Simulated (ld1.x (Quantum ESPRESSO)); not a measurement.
# Pseudopotential generation for Cu: PAW, PBE, part 2 of 2

Do these settings give a usable potential? It is generated, then checked for transferability, scattering, ghosts and hardness.

ld1.x (Quantum ESPRESSO) 7.5; PBE, scalar-relativistic. The steps go on from the part before.

## Step 3: Transferability test

Contents of Cu.test.in:

```
 &input
   title='Cu', zed=29., rel=1, dft='PBE', iswitch=2,
   config='[Ar] 3d10 4s1 4p0'
 /
 &test
   file_pseudo='Cu.UPF', nconf=8,
   configts(1)='3d10 4s1 4p0',
   configts(2)='3d10 4s0 4p0',
   configts(3)='3d9 4s0 4p0',
   configts(4)='3d8 4s0 4p0',
   configts(5)='3d9 4s1 4p1',
   configts(6)='3d9 4s2 4p0',
   configts(7)='3d10 4s0.5 4p0',
   configts(8)='3d9 4s1 4p0'
 /
```

Launch:

```
ld1.x < Cu.test.in > Cu.test.out
```

Cu.test.out, the pseudopotential blocks, each with the warnings that came before it:

```text
     ---------------------- Testing the pseudopotential ----------------------

     Cu
     scalar relativistic calculation

     atomic number is 29.00   valence charge is 11.00
     dft =SLA  PW   PBX  PBC   lsd =0 sic =0 latt =0  beta=0.20 tr2=1.0E-14
     mesh =1199 r(mesh) = 100.25372 xmin = -7.00 dx = 0.01250

     n l     nl             e AE (Ry)        e PS (Ry)    De AE-PS (Ry)
     3 2     3D   1(10.00)       -0.37027       -0.37034        0.00007
     1 0     4S   1( 1.00)       -0.33878       -0.33881        0.00003
     2 1     4P   1( 0.00)       -0.05121       -0.05125        0.00005

     eps = 7.0E-15  iter =  6

     Etot =   -3309.701531 Ry,   -1654.850765 Ha,  -45030.783357 eV
     Etotps =  -212.944526 Ry,    -106.472263 Ha,   -2897.257867 eV

     Ekin =     187.494566 Ry,      93.747283 Ha,    2550.993521 eV
     Encl =    -365.861045 Ry,    -182.930522 Ha,   -4977.793103 eV
     Ehrt =     100.492669 Ry,      50.246335 Ha,    1367.272418 eV
     Ecxc =    -135.070715 Ry,     -67.535358 Ha,   -1837.730703 eV
     (Ecc =     -25.956126 Ry,     -12.978063 Ha,    -353.151083 eV)

     ---------------------- End of pseudopotential test ----------------------

     ---------------------- Testing the pseudopotential ----------------------

     Cu
     scalar relativistic calculation

     atomic number is 29.00   valence charge is 11.00
     dft =SLA  PW   PBX  PBC   lsd =0 sic =0 latt =0  beta=0.20 tr2=1.0E-14
     mesh =1199 r(mesh) = 100.25372 xmin = -7.00 dx = 0.01250

     n l     nl             e AE (Ry)        e PS (Ry)    De AE-PS (Ry)
     3 2     3D   1(10.00)       -1.00387       -1.00287       -0.00101
     1 0     4S   1( 0.00)       -0.87409       -0.87362       -0.00047
     2 1     4P   1( 0.00)       -0.48142       -0.47859       -0.00283

     eps = 6.4E-15  iter = 10

     Etot =   -3309.102669 Ry,   -1654.551334 Ha,  -45022.635421 eV
     Etotps =  -212.345508 Ry,    -106.172754 Ha,   -2889.107812 eV
     dEtot_ae =       0.598862 Ry
     dEtot_ps =       0.599018 Ry,   Delta E=      -0.000156 Ry

     Ekin =     187.145247 Ry,      93.572624 Ha,    2546.240806 eV
     Encl =    -358.515897 Ry,    -179.257949 Ha,   -4877.857280 eV
     Ehrt =      93.799353 Ry,      46.899677 Ha,    1276.205215 eV
     Ecxc =    -134.774211 Ry,     -67.387105 Ha,   -1833.696553 eV
     (Ecc =     -25.956126 Ry,     -12.978063 Ha,    -353.151083 eV)

     ---------------------- End of pseudopotential test ----------------------

     ---------------------- Testing the pseudopotential ----------------------

     Cu
     scalar relativistic calculation

     atomic number is 29.00   valence charge is 11.00
     dft =SLA  PW   PBX  PBC   lsd =0 sic =0 latt =0  beta=0.20 tr2=1.0E-14
     mesh =1199 r(mesh) = 100.25372 xmin = -7.00 dx = 0.01250

     n l     nl             e AE (Ry)        e PS (Ry)    De AE-PS (Ry)
     3 2     3D   1( 9.00)       -2.17762       -2.19005        0.01243  !
     1 0     4S   1( 0.00)       -1.64243       -1.64274        0.00031
     2 1     4P   1( 0.00)       -1.12816       -1.12879        0.00063

     eps = 2.0E-16  iter =  9

     Etot =   -3307.534761 Ry,   -1653.767381 Ha,  -45001.302955 eV
     Etotps =  -210.773662 Ry,    -105.386831 Ha,   -2867.721763 eV
     dEtot_ae =       2.166770 Ry
     dEtot_ps =       2.170864 Ry,   Delta E=      -0.004094 Ry

     Ekin =     184.182131 Ry,      92.091065 Ha,    2505.925552 eV
     Encl =    -343.579992 Ry,    -171.789996 Ha,   -4674.643939 eV
     Ehrt =      82.321410 Ry,      41.160705 Ha,    1120.039840 eV
     Ecxc =    -133.697210 Ry,     -66.848605 Ha,   -1819.043215 eV
     (Ecc =     -25.956126 Ry,     -12.978063 Ha,    -353.151083 eV)

     ---------------------- End of pseudopotential test ----------------------

     Warning: n=2, l=1 expected 0 nodes, found 1
     ---------------------- Testing the pseudopotential ----------------------

     Cu
     scalar relativistic calculation

     atomic number is 29.00   valence charge is 11.00
     dft =SLA  PW   PBX  PBC   lsd =0 sic =0 latt =0  beta=0.20 tr2=1.0E-14
     mesh =1199 r(mesh) = 100.25372 xmin = -7.00 dx = 0.01250

     n l     nl             e AE (Ry)        e PS (Ry)    De AE-PS (Ry)
     3 2     3D   1( 8.00)       -3.59499       -3.64941        0.05443  !
     1 0     4S   1( 0.00)       -2.53770       -2.54810        0.01040  !
     2 1     4P   1( 0.00)       -1.91536       -1.91536        0.00000

     eps = 9.5E-15  iter =  8

     Etot =   -3304.666857 Ry,   -1652.333428 Ha,  -44962.283127 eV
     Etotps =  -207.875015 Ry,    -103.937507 Ha,   -2828.283657 eV
     dEtot_ae =       5.034674 Ry
     dEtot_ps =       5.069511 Ry,   Delta E=      -0.034837 Ry

     Ekin =     178.365806 Ry,      89.182903 Ha,    2426.790414 eV
     Encl =    -323.702200 Ry,    -161.851100 Ha,   -4404.192795 eV
     Ehrt =      69.681590 Ry,      34.840795 Ha,     948.066328 eV
     Ecxc =    -132.220210 Ry,     -66.110105 Ha,   -1798.947604 eV
     (Ecc =     -25.956126 Ry,     -12.978063 Ha,    -353.151083 eV)

     ---------------------- End of pseudopotential test ----------------------

     BEWARE! Errors in PS-KS equations
     Warning: n=1, l=0 expected 0 nodes, found 1
     ---------------------- Testing the pseudopotential ----------------------

     Cu
     scalar relativistic calculation

     atomic number is 29.00   valence charge is 11.00
     dft =SLA  PW   PBX  PBC   lsd =0 sic =0 latt =0  beta=0.20 tr2=1.0E-14
     mesh =1199 r(mesh) = 100.25372 xmin = -7.00 dx = 0.01250

     n l     nl             e AE (Ry)        e PS (Ry)    De AE-PS (Ry)
     3 2     3D   1( 9.00)       -0.85163       -1.39507        0.54344  !
     1 0     4S   1( 1.00)       -0.52491       -0.99957        0.47466  !
     2 1     4P   1( 1.00)       -0.15499       -0.40768        0.25269  !

     eps = 3.5E-15  iter = 59

     Etot =   -3309.200967 Ry,   -1654.600483 Ha,  -45023.972836 eV
     Etotps =  -212.498042 Ry,    -106.249021 Ha,   -2891.183148 eV
     dEtot_ae =       0.500564 Ry
     dEtot_ps =       0.446484 Ry,   Delta E=       0.054080 Ry

     Ekin =     185.250001 Ry,      92.625001 Ha,    2520.454666 eV
     Encl =    -353.527633 Ry,    -176.763816 Ha,   -4809.988482 eV
     Ehrt =      89.920096 Ry,      44.960048 Ha,    1223.425236 eV
     Ecxc =    -134.140507 Ry,     -67.070253 Ha,   -1825.074568 eV
     (Ecc =     -25.956126 Ry,     -12.978063 Ha,    -353.151083 eV)

     ---------------------- End of pseudopotential test ----------------------

     ---------------------- Testing the pseudopotential ----------------------

     Cu
     scalar relativistic calculation

     atomic number is 29.00   valence charge is 11.00
     dft =SLA  PW   PBX  PBC   lsd =0 sic =0 latt =0  beta=0.20 tr2=1.0E-14
     mesh =1199 r(mesh) = 100.25372 xmin = -7.00 dx = 0.01250

     n l     nl             e AE (Ry)        e PS (Ry)    De AE-PS (Ry)
     3 2     3D   1( 9.00)       -0.69958       -0.70719        0.00760  !
     1 0     4S   1( 2.00)       -0.42717       -0.42706       -0.00010
     2 1     4P   1( 0.00)       -0.08609       -0.08609        0.00000

     eps = 9.2E-16  iter = 11

     Etot =   -3309.556741 Ry,   -1654.778371 Ha,  -45028.813395 eV
     Etotps =  -212.796905 Ry,    -106.398453 Ha,   -2895.249388 eV
     dEtot_ae =       0.144790 Ry
     dEtot_ps =       0.147620 Ry,   Delta E=      -0.002831 Ry

     Ekin =     186.303025 Ry,      93.151513 Ha,    2534.781792 eV
     Encl =    -361.650256 Ry,    -180.825128 Ha,   -4920.502406 eV
     Ehrt =      97.097561 Ry,      48.548781 Ha,    1321.079619 eV
     Ecxc =    -134.547235 Ry,     -67.273618 Ha,   -1830.608394 eV
     (Ecc =     -25.956126 Ry,     -12.978063 Ha,    -353.151083 eV)

     ---------------------- End of pseudopotential test ----------------------

     ---------------------- Testing the pseudopotential ----------------------

     Cu
     scalar relativistic calculation

     atomic number is 29.00   valence charge is 11.00
     dft =SLA  PW   PBX  PBC   lsd =0 sic =0 latt =0  beta=0.20 tr2=1.0E-14
     mesh =1199 r(mesh) = 100.25372 xmin = -7.00 dx = 0.01250

     n l     nl             e AE (Ry)        e PS (Ry)    De AE-PS (Ry)
     3 2     3D   1(10.00)       -0.67108       -0.67070       -0.00038
     1 0     4S   1( 0.50)       -0.59517       -0.59511       -0.00005
     2 1     4P   1( 0.00)       -0.25132       -0.25057       -0.00075

     eps = 3.1E-15  iter = 11

     Etot =   -3309.469123 Ry,   -1654.734561 Ha,  -45027.621283 eV
     Etotps =  -212.712006 Ry,    -106.356003 Ha,   -2894.094281 eV
     dEtot_ae =       0.232408 Ry
     dEtot_ps =       0.232519 Ry,   Delta E=      -0.000111 Ry

     Ekin =     187.395740 Ry,      93.697870 Ha,    2549.648936 eV
     Encl =    -362.424303 Ry,    -181.212151 Ha,   -4931.033842 eV
     Ehrt =      97.243839 Ry,      48.621919 Ha,    1323.069831 eV
     Ecxc =    -134.927283 Ry,     -67.463641 Ha,   -1835.779206 eV
     (Ecc =     -25.956126 Ry,     -12.978063 Ha,    -353.151083 eV)

     ---------------------- End of pseudopotential test ----------------------

     ---------------------- Testing the pseudopotential ----------------------

     Cu
     scalar relativistic calculation

     atomic number is 29.00   valence charge is 11.00
     dft =SLA  PW   PBX  PBC   lsd =0 sic =0 latt =0  beta=0.20 tr2=1.0E-14
     mesh =1199 r(mesh) = 100.25372 xmin = -7.00 dx = 0.01250

     n l     nl             e AE (Ry)        e PS (Ry)    De AE-PS (Ry)
     3 2     3D   1( 9.00)       -1.38593       -1.39507        0.00914  !
     1 0     4S   1( 1.00)       -0.99920       -0.99957        0.00037
     2 1     4P   1( 0.00)       -0.56486       -0.56486        0.00000

     eps = 1.5E-15  iter = 14

     Etot =   -3308.850568 Ry,   -1654.425284 Ha,  -45019.205425 eV
     Etotps =  -212.090364 Ry,    -106.045182 Ha,   -2885.636409 eV
     dEtot_ae =       0.850962 Ry
     dEtot_ps =       0.854161 Ry,   Delta E=      -0.003199 Ry

     Ekin =     185.657680 Ry,      92.828840 Ha,    2526.001415 eV
     Encl =    -353.527633 Ry,    -176.763817 Ha,   -4809.988489 eV
     Ehrt =      89.920096 Ry,      44.960048 Ha,    1223.425233 eV
     Ecxc =    -134.140507 Ry,     -67.070253 Ha,   -1825.074568 eV
     (Ecc =     -25.956126 Ry,     -12.978063 Ha,    -353.151083 eV)

     ---------------------- End of pseudopotential test ----------------------
```

1 test gave no usable energy difference (3d9 4s1 4p1).

Energies count from the reference configuration 3d10 4s1 4p0; the error is all-electron less pseudo. A star marks tests that logged a warning.

| valence configuration | charge | ΔE all-electron (eV) | error AE − PS (meV) |
| --- | --- | --- | --- |
| 3d10 4s0 4p0 | +1 | 8.148 | -2.1 |
| 3d9 4s0 4p0 | +2 | 29.480 | -56 |
| 3d8 4s0 4p0 * | +3 | 68.500 | -474 |
| 3d9 4s2 4p0 | 0 | 1.970 | -39 |
| 3d10 4s0.5 4p0 | +0.5 | 3.162 | -1.5 |
| 3d9 4s1 4p0 | +1 | 11.578 | -44 |

## Step 4: Logarithmic derivatives

Taken from the files of the generation run. The phase is arctan(r·u′/u) with u = r·R, unwrapped, with energies in Ry. A pole is an energy at which the radial function vanishes at the test radius. The pseudo phase is shifted by a multiple of π to meet the all-electron one at the reference energy. Levels narrower than the energy grid can be missing from the poles. The last column is the largest difference on the grid between −1 and +1 Ry.

| channel | radius (bohr) | reference (Ry) | poles AE | poles PS | window around the reference with phases within 0.05 rad (Ry) | largest difference near zero (rad) |
| --- | --- | --- | --- | --- | --- | --- |
| s | 3.24 | -0.34 | 0.31, 4.87 | 0.31, 4.84 | the whole range | 0.000 |
| p | 3.24 | -0.05 | 1.09 | 1.09 | the whole range | 0.000 |
| d | 3.24 | -0.37 | -0.34, 2.53 | -0.34, 2.53 | the whole range | 0.001 |

Phases (rad) along the scan:

| E (Ry) | d AE | d PS | s AE | s PS |
| --- | --- | --- | --- | --- |
| -2.00 | 1.365 | 1.365 | 1.316 | 1.316 |
| -1.52 | 1.338 | 1.338 | 1.256 | 1.256 |
| -1.04 | 1.296 | 1.296 | 1.115 | 1.115 |
| -0.56 | 1.167 | 1.167 | 0.358 | 0.358 |
| -0.08 | -1.888 | -1.888 | -1.332 | -1.332 |
| 0.40 | -2.122 | -2.122 | -1.600 | -1.601 |
| 0.88 | -2.904 | -2.905 | -1.725 | -1.725 |
| 1.36 | -4.201 | -4.202 | -1.860 | -1.860 |
| 1.84 | -4.543 | -4.543 | -2.160 | -2.160 |
| 2.32 | -4.673 | -4.674 | -3.363 | -3.365 |
| 2.80 | -4.755 | -4.756 | -4.287 | -4.288 |
| 3.28 | -4.832 | -4.832 | -4.511 | -4.512 |
| 3.76 | -4.940 | -4.942 | -4.606 | -4.607 |
| 4.24 | -5.212 | -5.219 | -4.662 | -4.663 |
| 4.72 | -6.609 | -6.642 | -4.702 | -4.704 |

## Step 5: Plane-wave convergence, by spherical Bessel functions

A separate test, outside the generator: the pseudo-atom's Hamiltonian at the reference potential is diagonalised in spherical Bessel functions j_l(qr) that vanish at 20 bohr, with q² up to the cutoff.

All-electron valence levels (Ry): 4s -0.3388, 4p -0.0512, 3d -0.3703. The lowest levels of each channel (Ry) by cutoff; the last column sums, over occupied levels, occupation times the distance from the level at 400 Ry. A positive value at high cutoff is not a bound level.

| cutoff (Ry) | s #1 | s #2 | p #1 | p #2 | d #1 | f #1 | Σ f·Δε (mRy) |
| --- | --- | --- | --- | --- | --- | --- | --- |
| 8 | -0.3383 | 0.0080 | -0.0511 | 0.0554 | 0.0628 | 0.1120 | 4332.4 |
| 18 | -9.9772 | -0.3388 | -0.0512 | 0.0554 | 0.0627 | 0.1120 | 4330.6 |
| 35 | -24.1290 | -0.3388 | -0.0512 | 0.0554 | 0.0625 | 0.1120 | 4328.3 |
| 55 | -27.3903 | -0.3388 | -2.8863 | -0.0512 | 0.0602 | 0.1120 | 4305.8 |
| 90 | -27.7139 | -0.3388 | -4.6568 | -0.0512 | -0.2966 | 0.1120 | 737.5 |
| 140 | -27.7279 | -0.3388 | -4.7815 | -0.0512 | -0.3690 | 0.1120 | 14.0 |
| 180 | -27.7363 | -0.3388 | -4.7827 | -0.0512 | -0.3694 | 0.1120 | 9.6 |
| 230 | -27.7377 | -0.3388 | -4.7854 | -0.0512 | -0.3702 | 0.1120 | 1.5 |
| 300 | -27.7377 | -0.3388 | -4.7859 | -0.0512 | -0.3703 | 0.1120 | 0.7 |
| 400 | -27.7378 | -0.3388 | -4.7859 | -0.0512 | -0.3704 | 0.1120 | 0.0 |

The sum stays within 10 mRy from 180 Ry and within 1 mRy from 300 Ry. The sum leaves out empty levels, which can need more. Ghost test: ghost states, bound below the all-electron valence or empty levels of the same l: s at -377.4 eV, p at -65.1 eV.

## Step 6: Outcome

What follows sums up all 2 parts.

| quantity | value |
| --- | --- |
| cutoffs for 10 and 1 mRy, occupied levels | 180 Ry and 300 Ry |
| bound ghosts | s at -377.39 eV, p at -65.12 eV |
| largest test error (AE − PS) | -474 meV, for 3d8 4s0 4p0 (one of 2 tests with a warning) (1 test unsolved) |
| largest phase difference near zero energy, channels read | 0.001 rad |
| lowest eigenvalue of the overlap (Bessel basis) | 0.174 (s) |

What this shows: A bound ghost (s, p) makes it unfit for use: electrons can fall into a state that the atom doesn't have. The worst unpolarised test, 3d8 4s0 4p0, is off by 474 meV on 68.5 eV; by total energies transferability rates as poor. That test lies far up in energy; among those under 40 eV, nearer to bonding, the largest error is 56 meV. Of the tests 1 gave no usable energy difference, which is a warning in itself. By its cutoff, 180 Ry for the looser tolerance, it is very hard. The slowest occupied level is 3d: taken alone it needs 180 Ry to come within 1 mRy, against 8 Ry for 4s. Near zero energy the phases of the channels with partial waves agree within 0.001 rad.

Run time: the calculation behind this took 1.9 s on one thread of Arm Neoverse V2. The machine was shared, so the time is rough.
